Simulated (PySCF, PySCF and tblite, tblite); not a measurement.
# 1,4-benzenedithiol (C6H6S2): a path driven as rotation about a bond, and NMR exchange, part 2 of 2

PySCF and tblite. Atoms count from 0.

## Step 10: Shieldings, start: PBE0/pcSseg-1

The job: settings as JSON, then the geometry in Å.

```
{"job": {"kind": "nmr", "xc": "PBE0", "basis": "pcSseg-1", "pop": false}, "charge": 0, "multiplicity": 1}
S     -1.516753    -0.129847    -3.009744
C     -0.314477    -0.175510    -1.714956
C     -0.227558    -1.245737    -0.835250
C      0.726174    -1.244042     0.164554
C      1.599491    -0.172564     0.290704
S      2.836228    -0.123203     1.552255
C      1.512487     0.899509    -0.591309
C      0.560627     0.898308    -1.588204
H     -2.074268    -1.306422    -2.728271
H     -0.902585    -2.084678    -0.925273
H      0.785673    -2.081556     0.844612
H      2.531056    -1.299661     2.097461
H      2.193727     1.730064    -0.489700
H      0.489358     1.727976    -2.274470
```

Log:

```text
coarse grid: 13488 points
cycle   1  E = -1027.9214637735  dE =  1.427e+00  |g| = 3.293e-01  |ddm| = 3.966e+00
cycle   2  E = -1027.9251944643  dE = -3.731e-03  |g| = 3.301e-01  |ddm| = 8.868e-01
cycle   3  E = -1027.9535686268  dE = -2.837e-02  |g| = 5.219e-02  |ddm| = 4.059e-01
cycle   4  E = -1027.9541646652  dE = -5.960e-04  |g| = 2.782e-02  |ddm| = 9.772e-02
cycle   5  E = -1027.9543453904  dE = -1.807e-04  |g| = 8.793e-03  |ddm| = 3.447e-02
cycle   6  E = -1027.9543659061  dE = -2.052e-05  |g| = 2.871e-03  |ddm| = 1.365e-02
cycle   7  E = -1027.9543680235  dE = -2.117e-06  |g| = 3.218e-04  |ddm| = 3.901e-03
final grid: 122976 points
cycle   8  E = -1028.0064521848  dE = -2.430e-05  |g| = 8.583e-03  |ddm| = 5.231e-02
cycle   9  E = -1028.0064359241  dE =  1.626e-05  |g| = 1.147e-02  |ddm| = 2.351e-02
cycle  10  E = -1028.0064712036  dE = -3.528e-05  |g| = 6.231e-04  |ddm| = 1.455e-02
cycle  11  E = -1028.0064712856  dE = -8.200e-08  |g| = 2.684e-04  |ddm| = 1.002e-03
cycle  12  E = -1028.0064713030  dE = -1.740e-08  |g| = 4.595e-05  |ddm| = 2.865e-04
cycle  13  E = -1028.0064713033  dE = -3.088e-10  |g| = 3.094e-05  |ddm| = 8.448e-05
converged SCF energy = -1028.0064713033

GIAO shielding tensors (ppm)
atom      isotropic    diamagn.    paramagn.     s11        s22        s33       span
  0 S      506.824    1053.964    -547.140    321.090    392.818    806.564    485.474
  1 C       49.491     262.580    -213.089    -42.447     34.700    156.221    198.668
  2 C       54.344     252.944    -198.599    -45.645     59.291    149.387    195.032
  3 C       54.345     252.930    -198.586    -45.641     59.295    149.380    195.021
  4 C       49.511     262.537    -213.026    -42.437     34.726    156.244    198.681
  5 S      506.854    1054.205    -547.350    321.277    392.731    806.556    485.279
  6 C       56.529     250.456    -193.927    -46.742     47.260    169.069    215.811
  7 C       56.515     250.463    -193.948    -46.773     47.271    169.047    215.820
  8 H       28.219      29.264      -1.045     21.240     27.557     35.860     14.620
  9 H       24.690      33.243      -8.554     20.409     24.199     29.461      9.052
 10 H       24.691      33.239      -8.548     20.410     24.199     29.465      9.055
 11 H       28.218      29.418      -1.200     21.239     27.557     35.859     14.619
 12 H       24.495      30.866      -6.371     20.322     24.048     29.114      8.792
 13 H       24.493      30.802      -6.309     20.321     24.045     29.112      8.792
```

Wall time 54 s (1 thread of Intel Xeon at 2.70GHz, shared host); peak memory 0.85 GiB.

Key values: HOMO -6.02 eV, LUMO -0.59 eV; dipole 1.87 D.

## Step 11: Single-point energy, saddle of leg 1: PBE0/pcSseg-1

The job: settings as JSON, then the geometry in Å.

```
{"job": {"kind": "sp", "xc": "PBE0", "basis": "pcSseg-1", "pop": false}, "charge": 0, "multiplicity": 1}
S     -1.955738    -0.216171    -2.492137
C     -0.810733    -0.059874    -1.117815
C     -0.651247    -1.115035    -0.235019
C      0.243246    -1.007324     0.812880
C      0.983565     0.157557     0.970792
S      2.137433     0.351037     2.292756
C      0.828509     1.210266     0.075084
C     -0.065859     1.099656    -0.970709
H     -3.011871     0.260818    -1.833160
H     -1.226330    -2.018578    -0.367952
H      0.364406    -1.830354     1.502339
H      1.940608    -0.850722     2.832987
H      1.412223     2.108921     0.202845
H     -0.188212     1.909802    -1.672892
```

Log:

```text
coarse grid: 13488 points
cycle   1  E = -1027.9230475800  dE =  1.402e+00  |g| = 3.196e-01  |ddm| = 3.966e+00
cycle   2  E = -1027.9286335192  dE = -5.586e-03  |g| = 3.113e-01  |ddm| = 8.482e-01
cycle   3  E = -1027.9535416798  dE = -2.491e-02  |g| = 5.125e-02  |ddm| = 3.790e-01
cycle   4  E = -1027.9540423915  dE = -5.007e-04  |g| = 3.047e-02  |ddm| = 1.034e-01
cycle   5  E = -1027.9542585120  dE = -2.161e-04  |g| = 1.054e-02  |ddm| = 4.106e-02
cycle   6  E = -1027.9542878167  dE = -2.930e-05  |g| = 2.683e-03  |ddm| = 1.495e-02
cycle   7  E = -1027.9542894486  dE = -1.632e-06  |g| = 5.618e-04  |ddm| = 3.256e-03
final grid: 122976 points
cycle   8  E = -1028.0063921498  dE = -2.337e-05  |g| = 8.676e-03  |ddm| = 5.058e-02
cycle   9  E = -1028.0063758492  dE =  1.630e-05  |g| = 1.155e-02  |ddm| = 2.519e-02
cycle  10  E = -1028.0064114093  dE = -3.556e-05  |g| = 9.097e-04  |ddm| = 1.587e-02
cycle  11  E = -1028.0064115956  dE = -1.863e-07  |g| = 3.716e-04  |ddm| = 1.539e-03
cycle  12  E = -1028.0064116312  dE = -3.561e-08  |g| = 8.410e-05  |ddm| = 4.574e-04
cycle  13  E = -1028.0064116327  dE = -1.578e-09  |g| = 3.568e-05  |ddm| = 1.221e-04
cycle  14  E = -1028.0064116331  dE = -3.088e-10  |g| = 7.718e-06  |ddm| = 3.959e-05
converged SCF energy = -1028.0064116331
```

It took 32 s on 1 thread of Intel Xeon at 2.70GHz, shared host; peak memory 0.64 GiB.

Key values: HOMO -6.58 eV, LUMO -0.73 eV; dipole 1.59 D.

## Step 12: Shieldings, end: PBE0/pcSseg-1

The job: settings as JSON, then the geometry in Å.

```
{"job": {"kind": "nmr", "xc": "PBE0", "basis": "pcSseg-1", "pop": false}, "charge": 0, "multiplicity": 1}
S     -1.639930    -0.705333    -2.859866
C     -0.386661    -0.471358    -1.635935
C     -0.088673    -1.530297    -0.786511
C      0.881568    -1.390481     0.184793
C      1.562971    -0.186847     0.314597
S      2.812316     0.048822     1.542391
C      1.266072     0.871588    -0.535916
C      0.296230     0.731517    -1.507585
H     -1.566122     0.520513    -3.374986
H     -0.621142    -2.463211    -0.890235
H      1.105762    -2.219735     0.839940
H      2.729317    -1.172923     2.065843
H      1.798751     1.804442    -0.432659
H      0.073107     1.559868    -2.164174
```

Log:

```text
coarse grid: 13488 points
cycle   1  E = -1027.9215442880  dE =  1.428e+00  |g| = 3.284e-01  |ddm| = 3.967e+00
cycle   2  E = -1027.9259457321  dE = -4.401e-03  |g| = 3.266e-01  |ddm| = 8.814e-01
cycle   3  E = -1027.9535600734  dE = -2.761e-02  |g| = 4.766e-02  |ddm| = 3.889e-01
cycle   4  E = -1027.9541050953  dE = -5.450e-04  |g| = 2.154e-02  |ddm| = 9.472e-02
cycle   5  E = -1027.9542183630  dE = -1.133e-04  |g| = 2.517e-03  |ddm| = 2.887e-02
cycle   6  E = -1027.9542190001  dE = -6.371e-07  |g| = 1.633e-03  |ddm| = 4.223e-03
final grid: 122976 points
cycle   7  E = -1028.0065186919  dE = -2.791e-05  |g| = 8.145e-03  |ddm| = 5.387e-02
cycle   8  E = -1028.0065062529  dE =  1.244e-05  |g| = 1.052e-02  |ddm| = 2.109e-02
cycle   9  E = -1028.0065355975  dE = -2.934e-05  |g| = 5.222e-04  |ddm| = 1.296e-02
cycle  10  E = -1028.0065356549  dE = -5.736e-08  |g| = 2.467e-04  |ddm| = 9.809e-04
cycle  11  E = -1028.0065356696  dE = -1.471e-08  |g| = 5.972e-05  |ddm| = 2.943e-04
cycle  12  E = -1028.0065356702  dE = -6.069e-10  |g| = 3.393e-05  |ddm| = 9.247e-05
cycle  13  E = -1028.0065356705  dE = -3.145e-10  |g| = 6.305e-06  |ddm| = 4.010e-05
converged SCF energy = -1028.0065356705

GIAO shielding tensors (ppm)
atom      isotropic    diamagn.    paramagn.     s11        s22        s33       span
  0 S      507.235    1053.994    -546.759    319.283    394.048    808.375    489.093
  1 C       49.526     262.596    -213.070    -42.449     34.735    156.291    198.740
  2 C       56.349     251.071    -194.722    -46.735     48.421    167.360    214.096
  3 C       54.476     252.374    -197.897    -45.745     58.094    151.080    196.826
  4 C       49.520     262.534    -213.015    -42.429     34.711    156.277    198.707
  5 S      507.167    1054.280    -547.113    319.151    394.024    808.326    489.175
  6 C       56.355     251.115    -194.760    -46.712     48.407    167.371    214.083
  7 C       54.482     252.446    -197.963    -45.740     58.103    151.084    196.824
  8 H       28.207      29.328      -1.121     21.218     27.454     35.950     14.732
  9 H       24.589      31.198      -6.610     20.393     24.046     29.327      8.934
 10 H       24.595      32.791      -8.196     20.337     24.217     29.233      8.896
 11 H       28.206      29.521      -1.314     21.218     27.453     35.948     14.731
 12 H       24.589      31.304      -6.715     20.393     24.048     29.325      8.932
 13 H       24.596      32.832      -8.236     20.337     24.216     29.235      8.897
```

Run time: 55 s. Hardware: 1 thread of Intel Xeon at 2.70GHz, shared host; peak memory 0.85 GiB.

This run: HOMO -6.02 eV, LUMO -0.59 eV; dipole 0.01 D.

## Step 13: Second level: PBE0/pcSseg-1 + D3(BJ)

The job: settings as JSON, then the geometry in Å.

```
{"job": {"smiles": "Sc1ccc(S)cc1", "charge": 0, "mult": 1, "motion": "rotation", "what": "aryl ether", "atoms": [1, 0], "drives": [{"terms": [["t", [2, 1, 0, 8], 0.5], ["t", [7, 1, 0, 8], 0.5]], "by": 180, "n": 12}], "study": "path", "level": {"kind": "nmr", "xc": "PBE0", "basis": "pcSseg-1", "wide": true}, "fields": [270, 700, 800], "first": 2, "seed": 12, "kind": "pathvar"}, "charge": 0, "multiplicity": 1}
S     -1.516753    -0.129847    -3.009744
C     -0.314477    -0.175510    -1.714956
C     -0.227558    -1.245737    -0.835250
C      0.726174    -1.244042     0.164554
C      1.599491    -0.172564     0.290704
S      2.836228    -0.123203     1.552255
C      1.512487     0.899509    -0.591309
C      0.560627     0.898308    -1.588204
H     -2.074268    -1.306422    -2.728271
H     -0.902585    -2.084678    -0.925273
H      0.785673    -2.081556     0.844612
H      2.531056    -1.299661     2.097461
H      2.193727     1.730064    -0.489700
H      0.489358     1.727976    -2.274470
```

Log:

```text
stationary points (kcal/mol above the start)
  n  kind          group   xTB      DFT    lowest mode
  0  minimum      C2v      0.00     0.00      91.2
  1  saddle       C1       3.00     0.05    -210.3
  2  minimum      C2h     -0.11    -0.04      91.1

GFN2-xTB energies: T/K, barrier G, reaction G (kcal/mol), k forward, k back (1/s)
 150.00     2.66    -0.09   1.68e+09   1.22e+09
 200.00     2.71    -0.09   1.81e+10   1.43e+10
 250.00     2.79    -0.09   7.61e+10    6.3e+10
 298.15     2.88    -0.09   1.94e+11   1.66e+11
 350.00     2.99    -0.09   3.98e+11   3.49e+11
 400.00     3.10    -0.09   6.71e+11   5.98e+11
 500.00     3.37    -0.09    1.4e+12   1.28e+12

B3LYP/pcSseg-1 + D3(BJ) energies: T/K, barrier G, reaction G (kcal/mol), k forward, k back (1/s)
 150.00    -0.26     0.01   3.02e+13    3.1e+13
 200.00    -0.21     0.01   2.81e+13   2.87e+13
 250.00    -0.13     0.01   2.72e+13   2.77e+13
 298.15    -0.04     0.01   2.68e+13   2.72e+13
 350.00     0.07     0.01   2.66e+13   2.69e+13
 400.00     0.18     0.01   2.65e+13   2.68e+13
 500.00     0.45     0.01   2.64e+13   2.67e+13

PBE0/pcSseg-1 + D3(BJ) energies: T/K, barrier G, reaction G (kcal/mol), k forward, k back (1/s)
 150.00    -0.29    -0.03   3.29e+13      3e+13
 200.00    -0.23    -0.03   2.99e+13    2.8e+13
 250.00    -0.16    -0.03   2.86e+13   2.72e+13
 298.15    -0.07    -0.03    2.8e+13   2.68e+13
 350.00     0.04    -0.02   2.75e+13   2.66e+13
 400.00     0.16    -0.02   2.73e+13   2.65e+13
 500.00     0.43    -0.02   2.71e+13   2.65e+13
```

It took 4.9 min on 1 thread of Intel Xeon at 2.70GHz, shared host; peak memory 0.85 GiB. This counts the runs that the step sums up.

Barriers by level (kcal/mol; entropies in cal/(mol K)). Zero-point and thermal terms come from xTB in every row. ΔG‡ leaves symmetry out; the rate counts equivalent paths (a factor of 4); effective ΔG‡, where given, is the barrier that would give that rate by Eyring's equation alone:

```csv
level,ΔE‡,with zero-point,ΔH‡,ΔS‡,ΔG‡ (298 K),ΔE of reaction,k at 298 K (1/s),effective ΔG‡
GFN2-xTB,3.00,2.61,2.28,-2.0,2.88,-0.11,1.9e+11,2.06
B3LYP/pcSseg-1 + D3(BJ),0.08,-0.31,-0.64,-2.0,-0.04,-0.01,–,–
PBE0/pcSseg-1 + D3(BJ),0.05,-0.33,-0.67,-2.0,-0.07,-0.04,–,–
```

Where the barrier is not positive, the rates in the log have no meaning.

## Step 14: What came out

The summary covers parts 1 to 2.

| quantity | value |
| --- | --- |
| barrier (GFN2-xTB) | ΔE‡ 3.0 kcal/mol |
| xTB's saddle at B3LYP/pcSseg-1 + D3(BJ) | 0.1 kcal/mol from the start, -0.3 with zero-point energy |

On the xTB geometries B3LYP/pcSseg-1 + D3(BJ) finds no proper saddle: the small barrier vanishes once zero-point energy is added. No rate or coalescence follows from it.
